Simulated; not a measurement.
# CsB: one candidate of a structure search, part 2 of 2

Where does this trial cell of CsB go when cell and atoms are let free?

DFT PBE, scalar-relativistic, plane waves, PAW. The steps go on from the part before.

## 4. Another rough relaxation

The end of the coarse run is made exact in the group found at a tolerance of 0.06 Å and reduced to its primitive cell.

The input, input.yaml:

```yaml
crystal:
  lattice:
    - [5.8012114903, 0.0, 0.0]
    - [-2.9006057451, 5.0239965233, 0.0]
    - [0.0, 0.0, 3.4057086697]
  atoms:
    - { symbol: Cs, position: [0.3333333333, 0.6666666667, 0.25] }
    - { symbol: Cs, position: [0.6666666667, 0.3333333333, 0.75] }
    - { symbol: B, position: [0.0, 0.0, 0.25] }
    - { symbol: B, position: [0.0, 0.0, 0.75] }
basis:
  ecutwfc: 420
kpoints:
  mp_grid: { grid: [3, 3, 6] }
hamiltonian:
  xc: pbe
scf:
  occupations: { method: gaussian, width: 0.1 }
  lower_state_search: "off"
output:
  forces: true
  stress: true
  eigenvalues: true
relax:
  adjacent_minimum: "off"
  f_tol: 0.04
  max_steps: 70
  cell: { stress_tol: 0.4 }
```

The run is started by

```sh
dft run input.yaml --threads 1 --pin off --max-ram 2048MiB --backend cpu --events-out ev --progress --plain --runs-dir out
```

Output, shortened:

```text
Warning: RAYON_NUM_THREADS=1 ignored (pool sized by the plan → 1); use --threads N
[...]
Pseudopotentials: kind: paw
Pseudopotential: Cs, paw, valence charge 9, recommended cutoff 420 eV (normal), Cs.paw
Pseudopotential: B, paw, valence charge 3, recommended cutoff 420 eV (normal), B.paw
Functional definition: PBE
[...]
Crystal: 4 atoms, lattice volume = 99.260 Å³
Basis set: ecut = 420 eV, 1943 PW (Γ), exchange–correlation on 80×80×48 points (8 copies of the dense FFT grid, shifted against one another)
Bands: 16, of which v1, the nominal top of the filled ones, is band 12 counted from 1 (11 counted from 0)
Symmetry: 24 space group operations
Space group: P63/mmc (ITA 194), of the structure as read, at distance tolerance 4.6e-5 Å
k-points: 12 of 54
[...]
SCF iter   1: F=—  HF=-11651.573883 eV  |F-HF|=—  |Δ(HF+E_count)|=         —  Δρ=3.78e-3  dr2=4.33e-2  ethr=1.77e-3  ⟨swp⟩=8.8  Hψ=1145  notcnv=0
[...]
  P = ⅓ Tr σ = -0.0542 GPa (-0.542 kbar)
--- Band table (eV; the first three rows and the last of 12) ---
  k-point 0: bands = ["-15.7111", "-15.2679", "-2.9600", "-2.9600", "-1.7010", "-1.7010", "-0.7575", "-0.4791", "-0.2969", "5.5350", "6.1011", "6.1011", "9.1451", "9.6416", "11.5274", "12.2083"]
[...]
--- Relaxed structure (3 steps of the walk, 3 accepted, 1 SCFs on fresh bases) ---
  F+E_penalty+E_count = -11651.65410877 eV   max|allowed force component| = 2.154e-17 eV/Å   (the final SCF, on the basis selected at the relaxed cell)
  cell:  # Å, volume = 102.1167 Å³
    - [5.96204796200073, -2.96679368285976e-11, 6.032639197081534e-35]
    - [-2.981023980974672, 5.1632849936887055, -3.01631959851477e-35]
    - [3.541572592048921e-35, 0.0, 3.3172273459033437]
  atoms:
    - { symbol: Cs, position: [0.3333333333333333, 0.6666666666666667, 0.25] }
    - { symbol: Cs, position: [0.6666666666666667, 0.3333333333333333, 0.75] }
    - { symbol: B, position: [-4.33015788534239e-34, -4.9116231068255995e-34, 0.25] }
    - { symbol: B, position: [4.239860490038578e-34, 3.873393832216799e-34, 0.75] }
```

Wall time 5.2 s (1 thread of Arm Neoverse V2, shared host); peak memory 0.34 GiB.

Relaxation path:

```csv
step,energy from step 1 (eV/cell),largest force component (eV/Å),pressure (GPa),volume (Å³)
1,0.0000,0.0000,-0.80,99.26
2,-0.0874,0.0000,-0.32,102.88
3,-0.0884,0.0000,-0.06,102.12
4,-0.0894,0.0000,-0.05,102.12
```

Step 1 is the start. Step 4 repeats the geometry before it on a plane-wave basis chosen anew for that cell, so its energy need not be comparable with the rows above.

|  | before | after | change |
| --- | --- | --- | --- |
| a (Å) | 5.801 | 5.962 | +2.8 % |
| b (Å) | 5.801 | 5.962 | +2.8 % |
| c (Å) | 3.406 | 3.317 | -2.6 % |
| volume (Å³/atom) | 24.82 | 25.53 | +2.9 % |
| shortest distance (Å) | 1.703 | 1.659 | -2.6 % |
| space group (0.01 Å) | P6_3/mmc | P6_3/mmc | same |

The run keeps the 24 symmetry operations of the start, so it could not have lowered the symmetry.

## 5. Final relaxation

The end of the coarse run is made exact in the group found at a tolerance of 0.06 Å and reduced to its primitive cell.

The input, input.yaml:

```yaml
crystal:
  lattice:
    - [5.962047962, 0.0, 0.0]
    - [-2.981023981, 5.1632849937, 0.0]
    - [0.0, 0.0, 3.3172273459]
  atoms:
    - { symbol: Cs, position: [0.3333333333, 0.6666666667, 0.25] }
    - { symbol: Cs, position: [0.6666666667, 0.3333333333, 0.75] }
    - { symbol: B, position: [0.0, 0.0, 0.25] }
    - { symbol: B, position: [0.0, 0.0, 0.75] }
basis:
  ecutwfc: 420
kpoints:
  mp_grid: { grid: [12, 12, 14] }
hamiltonian:
  xc: pbe
scf:
  occupations: { method: gaussian, width: 0.1 }
output:
  forces: true
  stress: true
  eigenvalues: true
  write_density: true
  write_potential: true
  elf: true
  volumetric_format: npy
relax:
  adjacent_minimum: "off"
  f_tol: 0.01
  max_steps: 80
  cell: { stress_tol: 0.05 }
```

The run is started by

```sh
dft run input.yaml --threads 1 --pin off --max-ram 2048MiB --backend cpu --events-out ev --progress --plain --runs-dir out
```

Output, shortened:

```text
Warning: RAYON_NUM_THREADS=1 ignored (pool sized by the plan → 1); use --threads N
[...]
[... 4 set-up lines as earlier in the session ...]
[...]
Crystal: 4 atoms, lattice volume = 102.117 Å³
Basis set: ecut = 420 eV, 2003 PW (Γ), exchange–correlation on 80×80×48 points (8 copies of the dense FFT grid, shifted against one another)
Bands: 16, of which v1, the nominal top of the filled ones, is band 12 counted from 1 (11 counted from 0)
[... 1 set-up line as earlier in the session ...]
Space group: P63/mmc (ITA 194), of the structure as read, at distance tolerance 4.7e-5 Å
k-points: 152 of 2016
[...]
SCF iter   1: F=—  HF=-11651.704184 eV  |F-HF|=—  |Δ(HF+E_count)|=         —  Δρ=2.41e-3  dr2=6.26e-3  ethr=1.77e-3  ⟨swp⟩=9.0  Hψ=15689  notcnv=0
[...]
       -0.000000      -0.000000       0.035888
  P = ⅓ Tr σ = 0.0169 GPa (0.169 kbar)
--- Band table (eV; the first three rows and the last of 152) ---
  k-point 0: bands = ["-15.7389", "-15.2972", "-2.9841", "-2.9841", "-1.7263", "-1.7263", "-0.7951", "-0.4458", "-0.3357", "5.5740", "6.1193", "6.1193", "9.1170", "9.6191", "11.5005", "12.1826"]
[...]
--- Relaxed structure (2 steps of the walk, 2 accepted, 1 SCFs on fresh bases) ---
  F+E_penalty+E_count = -11651.70756156 eV   max|allowed force component| = 1.214e-17 eV/Å   (the final SCF, on the basis selected at the relaxed cell)
  cell:  # Å, volume = 102.2241 Å³
    - [5.963413784647863, 0.0, 0.0]
    - [-2.9817068923239316, 5.1644678307833525, 0.0]
    - [0.0, 0.0, 3.3191960987081144]
  atoms:
    - { symbol: Cs, position: [0.3333333333333333, 0.6666666666666667, 0.25000000000000006] }
    - { symbol: Cs, position: [0.6666666666666667, 0.33333333333333337, 0.75] }
    - { symbol: B, position: [1.0202585938178429e-35, 1.1656399140410111e-35, 0.25000000000000006] }
    - { symbol: B, position: [-1.9423594492628928e-35, -2.8752451213011606e-35, 0.75] }
```

Wall time 42 s (1 thread of Arm Neoverse V2, shared host); peak memory 0.52 GiB.

Step by step:

| step | E - E(step 1) (eV/cell) | largest force component (eV/Å) | pressure (GPa) | volume (Å³) |
| --- | --- | --- | --- | --- |
| 1 | 0.0000 | 0.0000 | 0.07 | 102.12 |
| 2 | 0.0000 | 0.0000 | 0.02 | 102.22 |
| 3 | 0.0000 | 0.0000 | 0.02 | 102.22 |

Step 1 is the start. Step 3 repeats the geometry before it on a plane-wave basis chosen anew for that cell, so its energy need not be comparable with the rows above.

|  | before | after | change |
| --- | --- | --- | --- |
| a (Å) | 5.962 | 5.963 | 0.0 % |
| b (Å) | 5.962 | 5.963 | 0.0 % |
| c (Å) | 3.317 | 3.319 | +0.1 % |
| volume (Å³/atom) | 25.53 | 25.56 | +0.1 % |
| shortest distance (Å) | 1.659 | 1.660 | +0.1 % |
| space group (0.01 Å) | P6_3/mmc | P6_3/mmc | same |

The run keeps the 24 symmetry operations of the start, so it could not have lowered the symmetry.

Density in a lattice plane of the grid's cell (edges 5.96 and 5.96 Å, at 0.250 of the third edge), which holds Cs and B.

Values in e/Å³, 12 rows by 12 columns:
```
 0.52  0.30  0.11  0.07  0.14  0.27  0.27  0.13  0.07  0.11  0.29  0.52
 0.22  0.11  0.08  0.25  0.73  1.00  0.73  0.25  0.08  0.11  0.22  0.30
 0.08  0.07  0.25  0.92  0.88  0.92  0.95  0.25  0.07  0.08  0.11  0.11
 0.05  0.14  0.73  0.88 -0.02  0.88  0.73  0.14  0.05  0.05  0.06  0.05
 0.05  0.27  1.00  0.92  0.88  0.96  0.27  0.06  0.03  0.04  0.04  0.04
 0.06  0.27  0.73  0.95  0.73  0.27  0.06  0.04  0.05  0.06  0.05  0.04
 0.05  0.13  0.25  0.25  0.14  0.06  0.04  0.06  0.10  0.10  0.06  0.04
 0.05  0.07  0.08  0.07  0.05  0.03  0.05  0.10  0.14  0.10  0.05  0.03
 0.08  0.11  0.11  0.08  0.05  0.04  0.06  0.10  0.10  0.06  0.04  0.05
 0.22  0.29  0.22  0.11  0.06  0.04  0.05  0.06  0.05  0.04  0.06  0.11
 0.52  0.52  0.30  0.11  0.05  0.04  0.04  0.04  0.03  0.05  0.11  0.31
 0.29  0.52  0.22  0.08  0.05  0.05  0.06  0.05  0.05  0.08  0.22  0.52
```
Columns run along the first of these edges and rows up along the second, over one cell in 12 and 12 even steps from the bottom left corner. Atoms in the plane (fractional): Cs at (0.33, 0.67), B at (0.00, 0.00).

ELF in the same plane.

Ten even steps from ' ' (0.00) to '@' (0.90):
```
  ::++**++--..  ..::==++++==::..  ..==++**++::  
==****++--....::++%%@@@@%%##==..  ..==****++==--
****==::....==##@@@@@@@@@@%%++::  ..==**********
**==::....++%%@@@@@@@@@@@@%%**::  ..==++********
--....::++%%@@%%++==++%%@@%%++..  ..--++++**++++
..  ..++@@@@##::    --%%@@%%==..  ..::--====--::
  ..==%%@@%%==    ..**@@@@##--    ............  
  --##@@@@%%==..::##@@@@%%==..                  
  ==%%@@@@@@####%%@@@@%%++..                    
..==##@@@@@@@@@@@@@@##==..                      
  --++##%%%%%%%%##++::..                        
  ..::--====----::..                            
      ........                  ..              
..................              ..            ..
--========------..                        ..::--
************++==::..                    ..::==++
************++==::..                  ..--++****
==----++****++==::                  ..--++******
    ::++****++--..                ..::++****++::
    --++**++--..        ..        ..--++**++--  
```
Columns run along the first of these edges and rows up along the second, over one cell in 24 and 20 even steps from the bottom left corner. Atoms in the plane (fractional): Cs at (0.33, 0.67), B at (0.00, 0.00).

Both are smooth fields of the valence electrons: close to the nuclei they are not physical.

Outside the cores ELF peaks at 0.94 on the B–B line, 0.8 Å from B.

## 6. Outcome

This closing draws on all 2 parts. Changes of volume or cell count from the first structure of part 1.

```
                              quantity                                                                       value
symmetry at the end (tolerance 0.05 Å)                                              space group P6_3/mmc (No. 194)
                     conventional cell  a = 5.963 Å, b = 5.963 Å, c = 3.319 Å, α = 90.00°, β = 90.00°, γ = 120.00°
                                volume                                                               25.56 Å³/atom
              energy over the elements                                                               +0.41 eV/atom
                       gap on the mesh                                                                none (metal)
```

**Reading.** The space group P6_3/mmc (No. 194) is kept, and the volume per atom shrinks by 50.0 % from the first guess. The formation energy is positive, so the separate elements lie lower. No finished test with a distortion of lower symmetry is shown, so the end may be a saddle point.
